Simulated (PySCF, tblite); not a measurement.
# GeAsH₅: changes of charge, electronic excitations

Wanted: changes of charge, electronic excitations for GeAsH₅ (`[GeH3][AsH2]`).

Programs: tblite 0.8.0 and PySCF 2.14.0, with routines of our own; each step states its level. All values are computed. Atoms count from 0.

## Step 1: The system as given

7 atoms, charge 0, multiplicity 1; geometry from: start built from the parent or by distance geometry.

## Step 2: Geometry optimisation with GFN2-xTB

Job settings and geometry (Å):

```
{"job": {"kind": "relax", "xc": "GFN2-xTB", "basis": "xTB"}, "charge": 0, "multiplicity": 1}
Ge    -0.957500     0.126400    -0.022900
As     1.357100    -0.145300    -0.312300
H     -1.643800    -0.790200    -1.074800
H     -1.411800     1.616300    -0.281900
H     -1.460500    -0.363700     1.388800
H      1.914500    -1.517500     0.155300
H      2.208800     1.083900     0.093700
```

Launch:

```bash
OMP_NUM_THREADS=1 python redox_run.py task.json out
```

The driver reads the jobs from task.json and runs them one after another.

Standard output:

```text
step      E/eV     max force
  0    -184.71958    2.968
  1    -184.92271    2.687
  2    -185.56723    1.104
  3    -185.71636    1.507
  4    -185.79360    1.073
  5    -185.93791    0.615
  6    -185.94694    0.537
  7    -185.96348    0.364
  8    -185.96751    0.363
  9    -185.99701    0.326
 10    -186.00281    0.373
 11    -186.01608    0.399
 12    -186.02452    0.311
 13    -186.03111    0.181
 14    -186.03361    0.156
 15    -186.03495    0.157
 16    -186.03709    0.130
 17    -186.03920    0.159
 18    -186.04045    0.114
 19    -186.04084    0.048
 20    -186.04096    0.036
 21    -186.04108    0.040
 22    -186.04125    0.054
 23    -186.04146    0.061
 24    -186.04161    0.039
 25    -186.04168    0.017
 26    -186.04170    0.015
 27    -186.04172    0.018
 28    -186.04177    0.026
 29    -186.04186    0.035
 30    -186.04197    0.038
 31    -186.04206    0.027
 32    -186.04213    0.028
 33    -186.04220    0.033
 34    -186.04235    0.059
 35    -186.04271    0.096
 36    -186.04358    0.136
 37    -186.04425    0.152
 38    -186.04507    0.104
 39    -186.04543    0.064
 40    -186.04564    0.025
 41    -186.04569    0.020
 42    -186.04572    0.019
 43    -186.04578    0.023
 44    -186.04590    0.034
 45    -186.04606    0.038
 46    -186.04621    0.025
 47    -186.04627    0.020
 48    -186.04631    0.017
 49    -186.04636    0.019
 50    -186.04642    0.023
 51    -186.04648    0.021
 52    -186.04650    0.011
 53    -186.04651    0.006
```

Along the way: (not every step is listed)

```csv
step,energy from step 0 (eV),largest force (eV/Å)
0,0.0000,2.9676
1,-0.2031,2.6870
2,-0.8476,1.1042
3,-0.9968,1.5067
4,-1.0740,1.0733
5,-1.2183,0.6154
6,-1.2274,0.5371
7,-1.2439,0.3645
8,-1.2479,0.3629
12,-1.3049,0.3109
16,-1.3175,0.1303
20,-1.3214,0.0361
24,-1.3220,0.0387
28,-1.3222,0.0258
32,-1.3225,0.0280
36,-1.3240,0.1358
40,-1.3261,0.0247
44,-1.3263,0.0342
48,-1.3267,0.0171
49,-1.3268,0.0190
50,-1.3268,0.0228
51,-1.3269,0.0210
52,-1.3269,0.0112
53,-1.3269,0.0064
```

Distances of close pairs at the start and the end, largest changes first:

```csv
bond,before (Å),after (Å),change (Å)
Ge0–H3,1.579,1.507,-0.072
Ge0–H4,1.577,1.507,-0.069
As1–H5,1.553,1.502,-0.051
As1–H6,1.550,1.502,-0.048
Ge0–H2,1.555,1.507,-0.048
Ge0–As1,2.348,2.373,+0.025
```

The next job starts from the end point, and lists it.

## Step 3: Infrared spectrum with GFN2-xTB

Job settings and geometry (Å):

```
{"job": {"kind": "ir", "xc": "GFN2-xTB", "basis": "xTB"}, "charge": 0, "multiplicity": 1}
Ge    -0.799712     0.111090    -0.094425
As     1.494211    -0.028058    -0.685520
H     -1.671561    -0.835486    -0.878892
H     -1.403734     1.463423    -0.373004
H     -1.156362    -0.162917     1.344407
H      1.654626    -1.296667     0.102006
H      1.889200     0.758423     0.531272
```

Standard output:

```text
mode    cm-1     km/mol
  1     109.4      0.44
  2     259.8      0.88
  3     368.9     36.22
  4     380.8     40.67
  5     660.1    113.20
  6     678.2      6.54
  7     804.7    763.40
  8     879.2    124.52
  9     881.4    131.06
 10    1003.9    148.76
 11    1874.3    216.75
 12    1900.4    647.24
 13    1910.6    303.34
 14    1970.2    698.26
 15    1976.8    715.65
ZPE 93.658  H(298)-E 109.730  G(298)-E 17.572 kJ/mol  S 309.10 J/(mol K)
```

Which atoms move in the most intense modes:

```csv
cm⁻¹,km/mol,atoms
805,763.4,"H2 33 %, H3 32 %, H4 30 %"
881,131.1,"H3 46 %, H2 39 %, H4 14 %"
1004,148.8,"H6 49 %, H5 49 %"
1874,216.8,"H4 40 %, H2 30 %, H3 29 %"
1900,647.2,"H5 50 %, H6 47 %"
1911,303.3,"H6 50 %, H5 47 %"
1970,698.3,"H4 58 %, H2 20 %, H3 18 %"
1977,715.6,"H3 50 %, H2 47 %"
```

## Step 4: Relaxing the molecule at B3LYP/6-31G*

Settings changed since step 3:

```diff
@@ -1,2 +1,2 @@
-{"job": {"kind": "ir", "xc": "GFN2-xTB", "basis": "xTB"}, "charge": 0, "multiplicity": 1}
+{"job": {"xc": "B3LYP", "basis": "6-31G*", "grid": 1, "kind": "geom"}, "charge": 0, "multiplicity": 1}
 Ge    -0.799712     0.111090    -0.094425
```

Standard output:

```text
step   0  E = -4315.38547662  max force = 0.015769
step   1  E = -4315.39062593  max force = 0.005874
step   2  E = -4315.39099370  max force = 0.000885
step   3  E = -4315.39100557  max force = 0.000308
optimisation converged
```

Run time: 8.8 s. Hardware: 1 thread of Arm Neoverse V2, shared host.

The steps of the relaxation:

```csv
step,energy from step 0 (eV),largest force component (eV/Å)
0,0.0000,0.8109
1,-0.1401,0.3021
2,-0.1501,0.0455
3,-0.1505,0.0158
```

Close pairs (by a distance rule), those that changed most:

```csv
bond,before (Å),after (Å),change (Å)
Ge0–As1,2.373,2.457,+0.084
Ge0–H4,1.507,1.547,+0.040
Ge0–H2,1.507,1.547,+0.040
Ge0–H3,1.507,1.547,+0.040
As1–H5,1.502,1.535,+0.033
As1–H6,1.502,1.535,+0.033
```

The final coordinates are the input of the step that follows.

```csv
at the end point,value
point group (found at 0.08 Å tolerance),Cs
"rotational constants (GHz, main isotopes)","45.781, 2.081, 2.080"
dipole moment (D),0.50
```

## Step 5: Harmonic vibrations (GeAsH₅): B3LYP/6-31G*

Job settings and geometry (Å):

```
{"job": {"xc": "B3LYP", "basis": "6-31G*", "grid": 2, "kind": "hessian"}, "charge": 0, "multiplicity": 1}
Ge    -0.882107     0.102651    -0.057695
As     1.483231     0.005262    -0.715435
H     -1.676613    -0.918463    -0.905356
H     -1.421078     1.519168    -0.365878
H     -1.116070    -0.204792     1.440540
H      1.701871    -1.313652     0.038212
H      1.920197     0.821795     0.508232
```

Standard output:

```text
coarse grid: 27112 points
cycle   1  E = -4315.3736706091  dE = -1.468e+00  |g| = 4.103e-01  |ddm| = 2.331e+00
cycle   2  E = -4315.3699648748  dE =  3.706e-03  |g| = 4.446e-01  |ddm| = 5.365e-01
cycle   3  E = -4315.3907818867  dE = -2.082e-02  |g| = 4.295e-02  |ddm| = 3.178e-01
cycle   4  E = -4315.3910005241  dE = -2.186e-04  |g| = 5.474e-03  |ddm| = 3.590e-02
cycle   5  E = -4315.3910046926  dE = -4.168e-06  |g| = 1.777e-03  |ddm| = 9.617e-03
final grid: 52976 points
cycle   6  E = -4315.3909382198  dE =  4.179e-08  |g| = 2.203e-03  |ddm| = 6.077e-03
cycle   7  E = -4315.3909378869  dE =  3.328e-07  |g| = 2.740e-03  |ddm| = 6.062e-03
cycle   8  E = -4315.3909391433  dE = -1.256e-06  |g| = 1.606e-04  |ddm| = 3.089e-03
cycle   9  E = -4315.3909391474  dE = -4.095e-09  |g| = 3.005e-05  |ddm| = 1.470e-04
cycle  10  E = -4315.3909391475  dE = -1.883e-10  |g| = 2.283e-06  |ddm| = 4.031e-05
cycle  11  E = -4315.3909391476  dE = -8.185e-12  |g| = 4.622e-07  |ddm| = 4.868e-06
converged SCF energy = -4315.3909391476

mode    cm-1
  1     126.1
  2     257.7
  3     418.4
  4     434.3
  5     658.4
  6     693.3
  7     804.3
  8     875.5
  9     878.6
 10    1004.5
 11    2100.4
 12    2118.6
 13    2122.6
 14    2171.7
 15    2188.2
ZPE 100.801  H(298)-E 116.518  G(298)-E 24.790 kJ/mol  S 307.66 J/(mol K)
```

Run time: 38 s. Hardware: 1 thread of Arm Neoverse V2, shared host; peak memory 1 GiB.

Zero-point energy 100.80 kJ/mol (xTB gave 93.66).

## Step 6: Single point (GeAsH₅): wB97X-D3(BJ)/ma-def2-TZVP

Geometry: B3LYP/6-31G*.

Settings changed since step 5:

```diff
@@ -1,2 +1,2 @@
-{"job": {"xc": "B3LYP", "basis": "6-31G*", "grid": 2, "kind": "hessian"}, "charge": 0, "multiplicity": 1}
+{"job": {"kind": "sp", "xc": "wB97X", "basis": "ma-def2-TZVP", "d3": "d3bj", "grid": 2}, "charge": 0, "multiplicity": 1}
 Ge    -0.882107     0.102651    -0.057695
```

Standard output:

```text
coarse grid: 27112 points
cycle   1  E = -4315.7489823445  dE = -1.584e+00  |g| = 6.895e-01  |ddm| = 1.931e+00
cycle   2  E = -4315.7599351541  dE = -1.095e-02  |g| = 6.722e-01  |ddm| = 5.243e-01
cycle   3  E = -4315.7898697353  dE = -2.993e-02  |g| = 3.486e-02  |ddm| = 2.495e-01
cycle   4  E = -4315.7901458915  dE = -2.762e-04  |g| = 1.472e-02  |ddm| = 3.604e-02
cycle   5  E = -4315.7902017109  dE = -5.582e-05  |g| = 3.854e-03  |ddm| = 1.765e-02
cycle   6  E = -4315.7902066481  dE = -4.937e-06  |g| = 1.207e-03  |ddm| = 5.205e-03
final grid: 52976 points
cycle   7  E = -4315.7902020008  dE = -6.354e-07  |g| = 1.012e-03  |ddm| = 2.415e-03
cycle   8  E = -4315.7902021117  dE = -1.108e-07  |g| = 1.027e-03  |ddm| = 1.189e-03
cycle   9  E = -4315.7902021994  dE = -8.769e-08  |g| = 9.489e-05  |ddm| = 4.526e-04
cycle  10  E = -4315.7902022088  dE = -9.407e-09  |g| = 5.469e-05  |ddm| = 2.995e-04
converged SCF energy = -4315.7902022088
```

Wall time 3.4 s (1 thread of Arm Neoverse V2, shared host); peak memory 0.54 GiB.

## Step 7: Single point (GeAsH5+ (doublet)): wB97X-D3(BJ)/ma-def2-TZVP

Geometry: B3LYP/6-31G*, that of another charge or spin state.

Settings changed since step 6:

```diff
@@ -1,2 +1,2 @@
-{"job": {"kind": "sp", "xc": "wB97X", "basis": "ma-def2-TZVP", "d3": "d3bj", "grid": 2}, "charge": 0, "multiplicity": 1}
+{"job": {"kind": "sp", "xc": "wB97X", "basis": "ma-def2-TZVP", "d3": "d3bj", "grid": 2}, "charge": 1, "multiplicity": 2}
 Ge    -0.882107     0.102651    -0.057695
```

Standard output:

```text
final grid: 52976 points
cycle   1  E = -4315.4269093482  dE = -2.799e-02  |g| = 1.432e-01  |ddm| = 4.099e-01
cycle   2  E = -4315.4300124630  dE = -3.103e-03  |g| = 1.397e-01  |ddm| = 1.840e-01
cycle   3  E = -4315.4331517894  dE = -3.139e-03  |g| = 8.688e-03  |ddm| = 5.962e-02
cycle   4  E = -4315.4332386121  dE = -8.682e-05  |g| = 3.325e-03  |ddm| = 1.448e-02
cycle   5  E = -4315.4332615262  dE = -2.291e-05  |g| = 1.972e-03  |ddm| = 8.867e-03
cycle   6  E = -4315.4332644522  dE = -2.926e-06  |g| = 6.050e-04  |ddm| = 2.380e-03
cycle   7  E = -4315.4332655599  dE = -1.108e-06  |g| = 2.824e-04  |ddm| = 1.601e-03
cycle   8  E = -4315.4332659520  dE = -3.920e-07  |g| = 1.381e-04  |ddm| = 1.034e-03
cycle   9  E = -4315.4332660728  dE = -1.208e-07  |g| = 5.359e-05  |ddm| = 7.195e-04
cycle  10  E = -4315.4332660857  dE = -1.292e-08  |g| = 1.894e-05  |ddm| = 2.533e-04
cycle  11  E = -4315.4332660874  dE = -1.740e-09  |g| = 1.266e-05  |ddm| = 7.123e-05
converged SCF energy = -4315.4332660874
```

Wall time 6.3 s (1 thread of Arm Neoverse V2, shared host); peak memory 0.55 GiB.

## Step 8: Geometry optimisation with GFN2-xTB

This step treats GeAsH₅+ (doublet), labelled `[GeH3][AsH2+]` (the label fixes atoms and charge, not where charge and spin sit).

Job settings and geometry (Å):

```
{"job": {"kind": "relax", "xc": "GFN2-xTB", "basis": "xTB"}, "charge": 1, "multiplicity": 2}
Ge    -0.865900     0.096500    -0.063000
As     1.472500     0.013900    -0.738500
H     -1.659200    -0.926100    -0.902200
H     -1.423600     1.533800    -0.386500
H     -1.119300    -0.208600     1.451900
H      1.690900    -1.315400     0.029400
H      1.920600     0.827600     0.497200
```

Standard output:

```text
step      E/eV     max force
  0    -172.31302    1.777
  1    -172.38737    1.397
  2    -172.48284    0.541
  3    -172.49291    0.398
  4    -172.52029    0.405
  5    -172.52993    0.462
  6    -172.54223    0.428
  7    -172.55069    0.289
  8    -172.55685    0.179
  9    -172.56008    0.166
 10    -172.56262    0.155
 11    -172.56600    0.147
 12    -172.56909    0.156
 13    -172.57070    0.136
 14    -172.57167    0.113
 15    -172.57299    0.126
 16    -172.57438    0.110
 17    -172.57524    0.067
 18    -172.57549    0.043
 19    -172.57559    0.036
 20    -172.57570    0.033
 21    -172.57584    0.043
 22    -172.57595    0.031
 23    -172.57598    0.010
```

Along the way:

```csv
step,energy from step 0 (eV),largest force (eV/Å)
0,0.0000,1.7768
1,-0.0744,1.3968
2,-0.1698,0.5414
3,-0.1799,0.3975
4,-0.2073,0.4055
5,-0.2169,0.4621
6,-0.2292,0.4275
7,-0.2377,0.2891
8,-0.2438,0.1791
9,-0.2471,0.1660
10,-0.2496,0.1547
11,-0.2530,0.1474
12,-0.2561,0.1562
13,-0.2577,0.1355
14,-0.2587,0.1134
15,-0.2600,0.1259
16,-0.2614,0.1103
17,-0.2622,0.0666
18,-0.2625,0.0430
19,-0.2626,0.0364
20,-0.2627,0.0326
21,-0.2628,0.0434
22,-0.2629,0.0307
23,-0.2630,0.0097
```

Distances of close pairs at the start and the end, largest changes first:

```csv
bond,before (Å),after (Å),change (Å)
Ge0–As1,2.435,2.519,+0.084
Ge0–H3,1.575,1.502,-0.073
As1–H5,1.551,1.494,-0.057
As1–H6,1.546,1.494,-0.051
Ge0–H4,1.566,1.516,-0.050
Ge0–H2,1.542,1.502,-0.041
```

The final coordinates are the input of the step that follows.

## Step 9: Infrared spectrum with GFN2-xTB

Job settings and geometry (Å):

```
{"job": {"kind": "ir", "xc": "GFN2-xTB", "basis": "xTB"}, "charge": 1, "multiplicity": 2}
Ge    -1.062651     0.127963    -0.086872
As     1.403292    -0.015325    -0.582992
H     -1.716304    -0.924228    -0.935821
H     -1.470592     1.539009    -0.402482
H     -1.011549    -0.197358     1.393004
H      1.825663    -1.315866     0.018800
H      2.048240     0.807582     0.484829
```

Standard output:

```text
mode    cm-1     km/mol
  1      81.1      6.20
  2     173.7      4.16
  3     297.6     24.50
  4     313.3     10.37
  5     426.7      0.81
  6     445.1     13.34
  7     647.6    274.82
  8     733.6    119.17
  9     773.9    106.87
 10     940.9     95.42
 11    1855.9     49.13
 12    1976.4    186.71
 13    1979.3    122.73
 14    1987.7    230.51
 15    2030.6    261.86
ZPE 87.706  H(298)-E 105.827  G(298)-E 7.878 kJ/mol  S 328.52 J/(mol K)
```

The strongest bands and the atoms that carry them (share of the mass-weighted mode):

```csv
cm⁻¹,km/mol,atoms
648,274.8,"H4 36 %, H3 31 %, H2 30 %"
734,119.2,"H4 61 %, H2 19 %, H3 18 %"
774,106.9,"H3 46 %, H2 45 %"
941,95.4,"H5 49 %, H6 49 %"
1976,186.7,H6 93 %
1979,122.7,H5 86 %
1988,230.5,"H3 35 %, H2 31 %, H4 18 %, H5 11 %"
2031,261.9,"H2 52 %, H3 44 %"
```

## Step 10: Geometry optimisation at B3LYP/6-31G*

This step treats GeAsH₅+ (doublet), labelled `[GeH3][AsH2+]` (the label fixes atoms and charge, not where charge and spin sit).

Settings changed since step 9:

```diff
@@ -1,2 +1,2 @@
-{"job": {"kind": "ir", "xc": "GFN2-xTB", "basis": "xTB"}, "charge": 1, "multiplicity": 2}
+{"job": {"xc": "B3LYP", "basis": "6-31G*", "grid": 1, "kind": "geom"}, "charge": 1, "multiplicity": 2}
 Ge    -1.062651     0.127963    -0.086872
```

Standard output:

```text
step   0  E = -4315.06066296  max force = 0.011800
step   1  E = -4315.06697833  max force = 0.007009
step   2  E = -4315.06796741  max force = 0.002928
step   3  E = -4315.06812785  max force = 0.000559
step   4  E = -4315.06813178  max force = 0.000530
step   5  E = -4315.06813863  max force = 0.000153
optimisation converged
```

Run time: 20 s. Hardware: 1 thread of Arm Neoverse V2, shared host.

Relaxation path:

```csv
step,energy from step 0 (eV),largest force component (eV/Å)
0,0.0000,0.6068
1,-0.1718,0.3604
2,-0.1988,0.1506
3,-0.2031,0.0287
4,-0.2032,0.0273
5,-0.2034,0.0079
```

Close pairs (by a distance rule), those that changed most:

```csv
bond,before (Å),after (Å),change (Å)
Ge0–H2,1.502,1.531,+0.029
Ge0–H3,1.502,1.531,+0.029
As1–H5,1.494,1.515,+0.021
Ge0–H4,1.516,1.537,+0.021
As1–H6,1.494,1.515,+0.020
Ge0–As1,2.519,2.539,+0.020
```

The next job starts from the end point, and lists it.

```csv
at the end point,value
point group (found at 0.08 Å tolerance),Cs
"rotational constants (GHz, main isotopes)","48.289, 1.950, 1.935"
⟨S²⟩,0.752
```

(Part 1 of 3 ends here.)
